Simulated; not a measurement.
# MgSnSb2 (II-IV-V2 ordering on zincblende lattice): testing the settings of optics runs, part 2 of 2

Aim: run 4 optics inputs for MgSnSb2 (II-IV-V2 ordering on zincblende lattice) as typed, and read from each log whether it ends well.

Plane waves, PAW; the settings change from run to run, as each input shows; no spin-orbit coupling unless a run is so named.

**5. Run 4**

input.yaml reads:

```yaml
crystal:
  lattice:
    - [2.3195360567, 1.3391847667, 7.4765905029]
    - [-2.3195360567, 1.3391847667, 7.4765905029]
    - [0.0, -2.6783695334, 7.4765905029]
  atoms:
    - { symbol: Mg, position: [1.0097811931, 0.0097811931, 0.0097811931] }
    - { symbol: Sn, position: [0.4922638978, 0.4922638978, 0.4922638978] }
    - { symbol: Sb, position: [0.3691553152, 0.3691553152, 0.3691553152] }
    - { symbol: Sb, position: [0.8787995939, 0.8787995939, 0.8787995939] }
kpoints:
  mp_grid: { grid: [4, 4, 4] }
hamiltonian:
  xc: pbesol
scf:
  occupations: { method: fermi_dirac, width: 0.02 }
output:
  optics:
    e_range: [2, 30]
    de: 0.05
    sigma: 0.03
    scissors: 0
    scheme: gaussian
    drude_damping: 0.2
    bands: scf
```

Launch:

```console
> dft run input.yaml --threads 4 --pin off --max-ram 3686MiB --backend cpu --events-out ev --progress --plain --runs-dir out
```

Standard output:

```text
Warning: RAYON_NUM_THREADS=4 ignored (pool sized by the plan → 4); use --threads N
basis.fft_grid_basis auto: the FFT boxes are laid along the combinations [[1, 0, -1], [0, 1, -1], [0, 0, 1]] of the cell's own vectors, 4.639, 4.639 and 7.942 Å long. The dense box has 32×32×54 points. Along the cell's own vectors, as sized, it would have 54×54×54, 2.85 times as many. Of the 6 symmetry operations that the crystal satisfies within crystal.symmetry.tolerance (time reversal apart; of a slab, those that keep its plane) the dense box along the cell's own vectors carries 6, and the one as laid loses 4 of those. basis.fft_grid_basis: typed keeps the cell's own vectors: state it where this run's energies or levels are differenced outside the engine with another run's, or held beside a run that keeps those vectors.
Engine: dft, aarch64-unknown-linux-gnu
Pseudopotentials: kind: paw
Pseudopotential: Mg, paw, valence charge 10, recommended cutoff 420 eV (normal), Mg.paw
Pseudopotential: Sn, paw, valence charge 14, recommended cutoff 420 eV (normal), Sn.paw
Pseudopotential: Sb, paw, valence charge 15, recommended cutoff 420 eV (normal), Sb.paw
Functional definition: PBEsol
  exchange = pbesol_x
  correlation = pbesol_c
Crystal: 4 atoms, lattice volume = 139.347 Å³
Basis set: ecut = 420 eV, 2755 PW (Γ), FFT grids on a1−a3, a2−a3, a3
Bands: 33, of which v1, the nominal top of the filled ones, is band 27 counted from 1 (26 counted from 0)
Symmetry: 6 space group operations
Space group: R3m (ITA 160), of the structure as read, at distance tolerance 5.2e-5 Å
k-points: 13 of 64 (time reversal used)
Non-local potential: Mg, projectors of the file, l = 0: 3, l = 1: 2, l = 2: 1
Non-local potential: Sn, projectors of the file, l = 0: 2, l = 1: 2, l = 2: 2, l = 3: 2
Non-local potential: Sb, projectors of the file, l = 0: 2, l = 1: 2, l = 2: 2, l = 3: 2
PAW form: soft (Blöchl's): semilocal exchange-correlation on the pseudo side does not see the compensation charge
PAW frozen core: Mg, regenerated for the run's functional, and the local potential with it (the file was generated under x = pbe(κ = 0.804, μ = 0.2195149727645171), c = pbe(β = 0.06672455060314922))
PAW frozen core: Sn, regenerated for the run's functional, and the local potential with it (the file was generated under x = pbe(κ = 0.804, μ = 0.2195149727645171), c = pbe(β = 0.06672455060314922))
PAW frozen core: Sb, regenerated for the run's functional, and the local potential with it (the file was generated under x = pbe(κ = 0.804, μ = 0.2195149727645171), c = pbe(β = 0.06672455060314922))
PAW one-centre angular grid: Mg, 110 points (default); XC on 64 Gauss nodes
PAW one-centre angular grid: Sn, 590 points (default); XC on 64 Gauss nodes
PAW one-centre angular grid: Sb, 590 points (default); XC on 64 Gauss nodes
Initial density: superposition of atomic densities (neutral atoms: chi_scale 0, normalization atom), corrected by the library's trained network
Initial wavefunctions: pseudopotential atomic-orbital guess
Functional: x = pbesol(κ = 0.804, μ = 0.12345679012345678), c = pbesol(β = 0.046)
SCF iter   1: F=—  HF=-20678.118054 eV  |F-HF|=—  |Δ(HF+E_count)|=         —  Δρ=2.60e-3  dr2=2.33e-2  ethr=1.77e-3  ⟨swp⟩=7.5  Hψ=1930  notcnv=0
preconditioner: auto → LDOS  [metal: Δε(μ)=0.027 eV  Ē_g=7.475 eV  σ=0.020 eV  W_gap=0.30  n_scr=28 (ndim 8)  ℏωp=12.6 eV  f_vac=0.095  D(μ)=2.82/eV (n_scr^D=16)  β→1.0]
SCF iter   2: F=—  HF=-20678.112024 eV  |F-HF|=—  |Δ(HF+E_count)|=   6.03e-3  Δρ=1.44e-3  dr2=4.19e-3  ethr=4.32e-5  ⟨swp⟩=3.0  Hψ=972  notcnv=0  defer=15
SCF iter   3: F=—  HF=-20678.111120 eV  |F-HF|=—  |Δ(HF+E_count)|=   9.03e-4  Δρ=6.55e-4  dr2=1.33e-3  ethr=7.76e-6  ⟨swp⟩=2.9  Hψ=804  notcnv=0  defer=15
SCF iter   4: F=—  HF=-20678.110822 eV  |F-HF|=—  |Δ(HF+E_count)|=   2.99e-4  Δρ=2.60e-4  dr2=1.49e-4  ethr=2.46e-6  ⟨swp⟩=2.0  Hψ=678  notcnv=0  defer=15
SCF iter   5: F=—  HF=-20678.110771 eV  |F-HF|=—  |Δ(HF+E_count)|=   5.09e-5  Δρ=5.23e-5  dr2=6.86e-6  ethr=2.76e-7  ⟨swp⟩=2.2  Hψ=708  notcnv=0  defer=15
SCF iter   6: F=—  HF=-20678.110774 eV  |F-HF|=—  |Δ(HF+E_count)|=   2.81e-6  Δρ=2.03e-5  dr2=9.26e-7  ethr=1.27e-8  ⟨swp⟩=2.0  Hψ=690  notcnv=0  defer=15
SCF iter   7: F=—  HF=-20678.110778 eV  |F-HF|=—  |Δ(HF+E_count)|=   4.96e-6  Δρ=5.22e-6  dr2=4.88e-8  ethr=1.71e-9  ⟨swp⟩=2.0  Hψ=680  notcnv=0  defer=15
SCF iter   8: F=—  HF=-20678.110778 eV  |F-HF|=—  |Δ(HF+E_count)|=   9.26e-9  Δρ=1.75e-6  dr2=5.10e-9  ethr=9.04e-11  ⟨swp⟩=2.0  Hψ=755  notcnv=0  defer=15
SCF iter   9: F=—  HF=-20678.110778 eV  |F-HF|=—  |Δ(HF+E_count)|=  8.62e-10  Δρ=5.15e-7  dr2=6.51e-10  ethr=9.44e-12  ⟨swp⟩=2.0  Hψ=679  notcnv=0  defer=15
SCF iter  10: F=—  HF=-20678.110778 eV  |F-HF|=—  |Δ(HF+E_count)|=  4.37e-11  Δρ=1.40e-7  dr2=4.72e-11  ethr=1.21e-12  ⟨swp⟩=2.0  Hψ=705  notcnv=0  defer=15
SCF iter  11: F=-20678.110778 eV  HF=-20678.110778 eV  |F-HF|=3.64e-12  |Δ(HF+E_count)|=  3.64e-12  Δρ=5.23e-8  dr2=5.05e-12  ethr=1.00e-12  ⟨swp⟩=8.8  Hψ=1517  notcnv=0
SCF 1 converged in 11 iterations: F = -20678.110778 eV  dr2 = 5.05e-12
Optics k sum: 0 of 13 k-points
[...]
SCF converged after 11 iterations
Free energy (F): -20678.110778 eV
Harris-Foulkes:  -20678.110778 eV  (|F-HF|=3.64e-12)
Internal energy: -20678.106711 eV  (E = F + TS)
E sigma→0 (E₀):  -20678.108745 eV
Entropy (-TS):   -0.004068 eV (-1.017 meV/atom)
Fermi energy:    5.931415 eV
--- Per-component energies (eV) ---
  E_band       = -929.318419
  E_kinetic    = 677.418646
  E_local      = -6746.972424  (includes V_loc(G=0)·N_el)
  E_nonlocal   = 795.555863
  E_hartree    = 3022.319982
  E_xc         = -680.945966
  E_vxc        = -324.996432  (∫ρ·V_xc dr)
  E_paw        = -13348.659785  (= ΣΔE_a)
  E_vpaw       = -1374.964042  (= ΣTr[D̂ρ^β])
  E_aug_tail   = -0.000007  (compensation charges beyond the density's cutoff)
  E_ewald      = -4397.830437
  E_core_change = 1.007416  (= ΣΔE_core)
  E_smearing   = -0.004068  (= −TS)
  E_closure    = 0.000000  (closes the sum)
  Σ components = -20678.110778   (vs F -20678.110778, Δ=0.00e0)
--- Band table (eV; the first three rows and the last of 13) ---
  k-point 0: bands = ["-69.1551", "-36.1215", "-36.0859", "-36.0859", "-22.7452", "-22.7452", "-22.6748", "-22.6748", "-22.6578", "-21.9576", "-21.8935", "-21.8935", "-21.7839", "-21.7839", "-15.5417", "-15.5417", "-15.5335", "-15.5079", "-15.5079", "-4.6742", "-2.8954", "0.2067", "4.7434", "4.7434", "4.9970", "5.8135", "6.0646", "6.0646", "8.1582", "8.1582", "8.1661", "9.1480", "10.5754"]
  k-point 1: bands = ["-69.1551", "-36.1215", "-36.0860", "-36.0859", "-22.7451", "-22.7444", "-22.6749", "-22.6747", "-22.6574", "-21.9570", "-21.8939", "-21.8936", "-21.7842", "-21.7831", "-15.5449", "-15.5385", "-15.5305", "-15.5097", "-15.5086", "-4.2235", "-2.7361", "0.0018", "2.8284", "4.0203", "4.1919", "4.8648", "5.4762", "6.9132", "8.4203", "9.2320", "9.3433", "9.7142", "10.9393"]
  k-point 2: bands = ["-69.1551", "-36.1214", "-36.0861", "-36.0859", "-22.7450", "-22.7435", "-22.6751", "-22.6746", "-22.6569", "-21.9565", "-21.8942", "-21.8936", "-21.7845", "-21.7824", "-15.5478", "-15.5352", "-15.5280", "-15.5114", "-15.5093", "-3.3759", "-2.8549", "-0.6173", "2.8157", "3.0166", "3.6896", "3.7830", "5.0897", "6.9265", "8.7274", "9.0087", "10.1496", "10.2210", "10.7938"]
  k-point 12: bands = ["-69.1551", "-36.1215", "-36.0859", "-36.0859", "-22.7452", "-22.7452", "-22.6748", "-22.6748", "-22.6578", "-21.9575", "-21.8935", "-21.8935", "-21.7839", "-21.7839", "-15.5417", "-15.5417", "-15.5335", "-15.5079", "-15.5079", "-4.5437", "-3.2730", "1.1353", "3.4929", "4.8331", "4.8331", "5.8036", "5.8036", "5.9476", "8.5090", "8.5169", "8.5169", "10.1936", "10.9337"]
```

Run time: 61 s. Hardware: 4 threads of Arm Neoverse V2, shared host; peak memory 0.92 GiB.

optics.tsv begins:

```
# eps2_relative_error = 0.0140
# drude_weight_relative_error = 0.0927
# drude_damping_ev = 2e-1
# drude_plasma_energy_squared_ev2(xx yy zz xy xz yz) = 0.864868 0.864868 0.417873 0.000000 0.000000 0.000000
# drude_plasma_energy_ev(xx yy zz) = 0.929983 0.929983 0.646431
# f_sum_n_eff(xx yy zz) = 14.083736 14.083736 14.831732 of n_electrons = 54.000000
# n_bands = 33
# valid_up_to_ev = 4.229240
```

The dielectric function from optics.tsv (yy equals xx), one row in 3 (narrow peaks fall between the rows), cut at 4.2 eV, above which the bands summed leave lines out:

```
E (eV)  ε₂ xx  ε₂ zz  ε₁ xx  ε₁ zz
  2.00   7.23   7.89  13.39  12.22
  2.15   8.89   9.31  15.42  13.70
  2.30  14.16  12.53  15.49  14.71
  2.45  15.06  15.67  11.19  12.25
  2.60  16.02  17.40  10.09   7.99
  2.75  16.98  13.74   6.95   7.29
  2.90  15.65  13.53   5.72   9.14
  3.05  15.91  16.41   5.37  10.94
  3.20  14.53  20.21   2.14   6.74
  3.35  14.03  21.49   2.64   2.44
  3.50  13.65  18.51   3.22   1.34
  3.65  15.84  19.88   3.62   0.80
  3.80  20.93  21.31   1.06  -4.39
  3.95  16.18  17.43  -7.17  -8.74
  4.10  12.86  13.09  -6.59  -9.85
```

Tallest peaks of ε₂ in the range shown (mean of the periodic axes): 17.7 at 3.15 eV, 16.7 at 3.30 eV, 21.3 at 3.85 eV. 

**6. How the runs ended**

The summary covers parts 1 to 2.

| run | settings | ended | result | fault | time |
| --- | --- | --- | --- | --- | --- |
| 1 | PBEsol, 4×4×4, gaussian width 0.4 eV, scissors 0 eV | ended, no usable result |  | the energy step is wider than the whole range | 45 s |
| 2 | LDA, 1×1×1, gaussian width 0.15 eV, scissors 0 eV | converged | tallest peak of ε₂: 22.4 at 2.60 eV (the range starts at 2.0 eV, above the onset) | the mesh is a single k point | 50 s |
| 3 | PBE, 4×4×4, fermi-dirac width 0.25 eV, scissors 0 eV | converged | tallest peak of ε₂: 9.6 at 1.05 eV (complete to 1.9 eV) (the range starts at 0.5 eV, above the onset) |  | 36 s |
| 4 | PBEsol, 4×4×4, gaussian width 0.03 eV, scissors 0 eV | converged | tallest peak of ε₂: 21.3 at 3.85 eV (complete to 4.2 eV) (the range starts at 2.0 eV, above the onset) |  | 61 s |

1 ended, no usable result, 3 converged. These numbers test the settings; they aren't properties of the solid.
